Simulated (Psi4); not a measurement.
**C2H2BF+ (SMILES [CH+]=[C]BF): UPW91-D3(BJ)+ATM/6-311G(d)**

What is the vertical doublet–quartet gap of C2H2BF+ at UPW91-D3(BJ)+ATM/6-311G*? 

Program for the calculation: Psi4 1.11.

5 further runs of the same task are left out: 2 that didn't finish, 3 set aside as unsound or not needed.

## Step 1: Starting point

C2H2BF+: 6 atoms, total charge +1, spin state doublet. SMILES: `[CH+]=[C]BF`. Geometry: relaxed at GFN2-xTB.

Bond lengths: C1–C2 1.217 Å, C2–B3 1.497 Å, B3–F4 1.266 Å, C1–H5 1.067 Å, B3–H6 1.214 Å. Angles: C1–C2–B3 178.7°, C2–B3–F4 133.1°, C2–C1–H5 171.3°, C2–B3–H6 107.5°, F4–B3–H6 119.4°.

## Step 2: Energy and one-electron properties at UPW91-D3(BJ)+ATM/6-311G(d)

calc.inp reads:

```
memory 1600 MB

molecule geom {
  1 2
  C     -0.487740     0.880300    -1.230320
  C     -0.112030     0.212570    -0.284970
  B      0.331970    -0.634170     0.866950
  F      0.028170    -1.802160     1.248600
  H     -0.908920     1.338300    -2.097670
  H      1.148550     0.005160     1.497400
  units angstrom
  no_reorient
  no_com
}

set basis 6-311G*
set reference uks
set scf_type direct

E, wfn = energy('pw91-d3bjatm', return_wfn=True)
oeprop(wfn, 'MULLIKEN_CHARGES', 'MBIS_CHARGES', 'MULTIPOLE(3)')
```

Run with:

```bash
$ psi4 -i calc.inp -o calc.out -n 1
```

calc.out:

```text
[...]
  Running in c1 symmetry.
[...]
  Nuclear repulsion =   82.962162578352419
[...]
  Multiplicity = 2
[...]
  Nalpha       = 14
  Nbeta        = 13
[...]
    Number of basis functions: 78
[...]
   @DF-UKS iter   1:  -201.44307749150357   -2.13592e-02   7.86197e-03 DIIS/ADIIS
[...]
   @UKS iter  16:  -201.66296866887217   -3.20476e-08   6.32731e-07 DIIS
[...]
   @S^2 Observed:                7.534552882E-01
[...]
    Orbital Energies [Eh]
    ---------------------
    Alpha Occupied:
       1A    -24.547269     2A    -10.233837     3A    -10.208878
       4A     -6.854364     5A     -1.394215     6A     -1.006272
       7A     -0.817163     8A     -0.758194     9A     -0.725911
      10A     -0.694973    11A     -0.668380    12A     -0.587182
      13A     -0.565018    14A     -0.559897
    Alpha Virtual:
      15A     -0.361173    16A     -0.314578    17A     -0.197021
      18A     -0.152803    19A     -0.124011    20A     -0.102751
      21A     -0.066669    22A     -0.008411    23A      0.020976
      24A      0.023465    25A      0.031374    26A      0.150697
[...]
  @UKS Final Energy:  -201.66296866887217
   => Energetics <=
    Nuclear Repulsion Energy =             82.9621625783524195
    One-Electron Energy =                -432.3075306830573368
    Two-Electron Energy =                 173.3750926365268583
    DFT Exchange-Correlation Energy =     -25.6911644100753236
    Empirical Dispersion Energy =          -0.0015287906188034
    VV10 Nonlocal Energy =                  0.0000000000000000
    Total Energy =                       -201.6629686688721677
[...]
 Multipole Moments:
 ------------------------------------------------------------------------------------
     Multipole            Electronic (a.u.)      Nuclear  (a.u.)        Total (a.u.)
 ------------------------------------------------------------------------------------
 L = 1.  Multiply by 2.5417464519 to convert [e a0] to [Debye]
 Dipole X            :          2.6482768           -2.7318070           -0.0835302
 Dipole Y            :         22.2567241          -21.7122162            0.5445080
 Dipole Z            :        -11.5831479           11.1118542           -0.4712937
 Magnitude           :                                                    0.7249717
 L = 2.  Multiply by 1.3450342976 to convert [e a0^2] to [Debye ang]
 Quadrupole XX       :        -27.9967350           15.0202957          -12.9764393
 Quadrupole XY       :         17.6898855          -19.4231653           -1.7332798
[...]
  Mulliken Charges: (a.u.)
   Center  Symbol    Alpha    Beta     Spin     Total
       1     C     3.20406  2.79515  0.40891  0.00079
       2     C     3.11093  2.85987  0.25105  0.02920
       3     B     2.36365  2.28890  0.07475  0.34745
       4     F     4.50835  4.43590  0.07245  0.05575
       5     H     0.31641  0.33330 -0.01689  0.35028
       6     H     0.49660  0.28687  0.20973  0.21652
   Total alpha = 14.00000, Total beta = 13.00000, Total charge =  1.00000
[...]
```

Run time: 11 s. Hardware: 1 thread of Intel Xeon 6975P-C (Granite Rapids), shared host; peak memory 0.47 GiB.

Atomic charges (e):

```csv
atom,MBIS,Mulliken
C1,+0.217,+0.001
C2,-0.178,+0.029
B3,+0.780,+0.347
F4,-0.150,+0.056
H5,+0.284,+0.350
H6,+0.047,+0.217
```

## Step 3: The quartet

c2h2bf.inp reads:

```
memory 1600 MB

molecule {
  1 4
  C     -0.92169502     1.66352591    -2.32496785
  C     -0.21170602     0.40169908    -0.53851525
  B      0.62733238    -1.19840762     1.63829806
  F      0.05323358    -3.40558883     2.35951204
  H     -1.71760987     2.52902047    -3.96402180
  H      2.17044494     0.00975099     2.82967590
  units bohr
  no_reorient
  no_com
}

set {
  basis     6-311G*
  reference uks
  scf_type  direct
}

energy_value, wavefunction = energy('pw91-d3bjatm', return_wfn=True)
oeprop(wavefunction, 'MULLIKEN_CHARGES', 'MBIS_CHARGES', 'MULTIPOLE(3)')
```

Run with:

```bash
$ psi4 -i c2h2bf.inp -o c2h2bf.out -n 1
```

c2h2bf.out, cut to the lines that bear on the results:

```text
[...]
  Running in c1 symmetry.
[...]
  Nuclear repulsion =   82.962162612855181
[...]
  Multiplicity = 4
[...]
  Nalpha       = 15
  Nbeta        = 12
[...]
    Number of basis functions: 78
[...]
   @DF-UKS iter   1:  -201.27959667694790    1.42122e-01   7.39233e-03 ADIIS/DIIS
[...]
   @UKS iter  16:  -201.49814920177343   -2.01561e-08   2.72876e-07 DIIS
[...]
   @S^2 Observed:                3.757446625E+00
[...]
  @UKS Final Energy:  -201.49814920177343
   => Energetics <=
    Nuclear Repulsion Energy =             82.9621626128551810
    One-Electron Energy =                -432.0389191279839451
    Two-Electron Energy =                 173.2993644374880660
    DFT Exchange-Correlation Energy =     -25.7192283335136267
    Empirical Dispersion Energy =          -0.0015287906191114
    VV10 Nonlocal Energy =                  0.0000000000000000
    Total Energy =                       -201.4981492017734297
[...]
 Multipole Moments:
 ------------------------------------------------------------------------------------
     Multipole            Electronic (a.u.)      Nuclear  (a.u.)        Total (a.u.)
 ------------------------------------------------------------------------------------
 L = 1.  Multiply by 2.5417464519 to convert [e a0] to [Debye]
 Dipole X            :          2.6913863           -2.7318071           -0.0404207
 Dipole Y            :         22.3446544          -21.7122162            0.6324383
 Dipole Z            :        -11.5893124           11.1118542           -0.4774582
 Magnitude           :                                                    0.7934598
 L = 2.  Multiply by 1.3450342976 to convert [e a0^2] to [Debye ang]
 Quadrupole XX       :        -27.9649475           15.0202957          -12.9446518
 Quadrupole XY       :         17.8326312          -19.4231652           -1.5905340
[...]
  Mulliken Charges: (a.u.)
   Center  Symbol    Alpha    Beta     Spin     Total
       1     C     3.59636  2.43845  1.15792 -0.03481
       2     C     3.39623  2.50010  0.89613  0.10367
       3     B     2.62587  2.12970  0.49617  0.24443
       4     F     4.56993  4.36386  0.20607  0.06621
       5     H     0.29538  0.34895 -0.05357  0.35568
       6     H     0.51623  0.21895  0.29728  0.26482
   Total alpha = 15.00000, Total beta = 12.00000, Total charge =  1.00000
[...]
```

Run time: 11 s. Hardware: 1 thread of Intel Xeon 6975P-C (Granite Rapids), shared host; peak memory 0.47 GiB.

Atomic charges (e):

```csv
atom,MBIS,Mulliken
C1,+0.162,-0.035
C2,+0.061,+0.104
B3,+0.385,+0.244
F4,-0.056,+0.066
H5,+0.271,+0.356
H6,+0.177,+0.265
```

## Step 4: Outcome

Level: UPW91-D3(BJ)+ATM/6-311G*.

| quantity | value |
| --- | --- |
| doublet: total energy | -201.66297 Eh |
| doublet: HOMO energy (highest over α and β) | -15.16 eV |
| doublet: LUMO energy (lowest over α and β) | -14.10 eV |
| doublet: dispersion energy | -4.01 kJ/mol |
| doublet: ⟨S²⟩ | 0.753 |
| quartet: total energy | -201.49815 Eh |
| quartet: HOMO energy (highest over α and β) | -10.74 eV |
| quartet: dispersion energy | -4.01 kJ/mol |
| quartet: ⟨S²⟩ | 3.757 |
| vertical energy of the quartet above the doublet | 4.485 eV |

What this shows: At this shape the quartet lies 4.48 eV (103 kcal/mol) above the doublet. Mulliken charges (quartet) run from -0.03 on C1 to +0.36 on H5; they depend strongly on the basis.
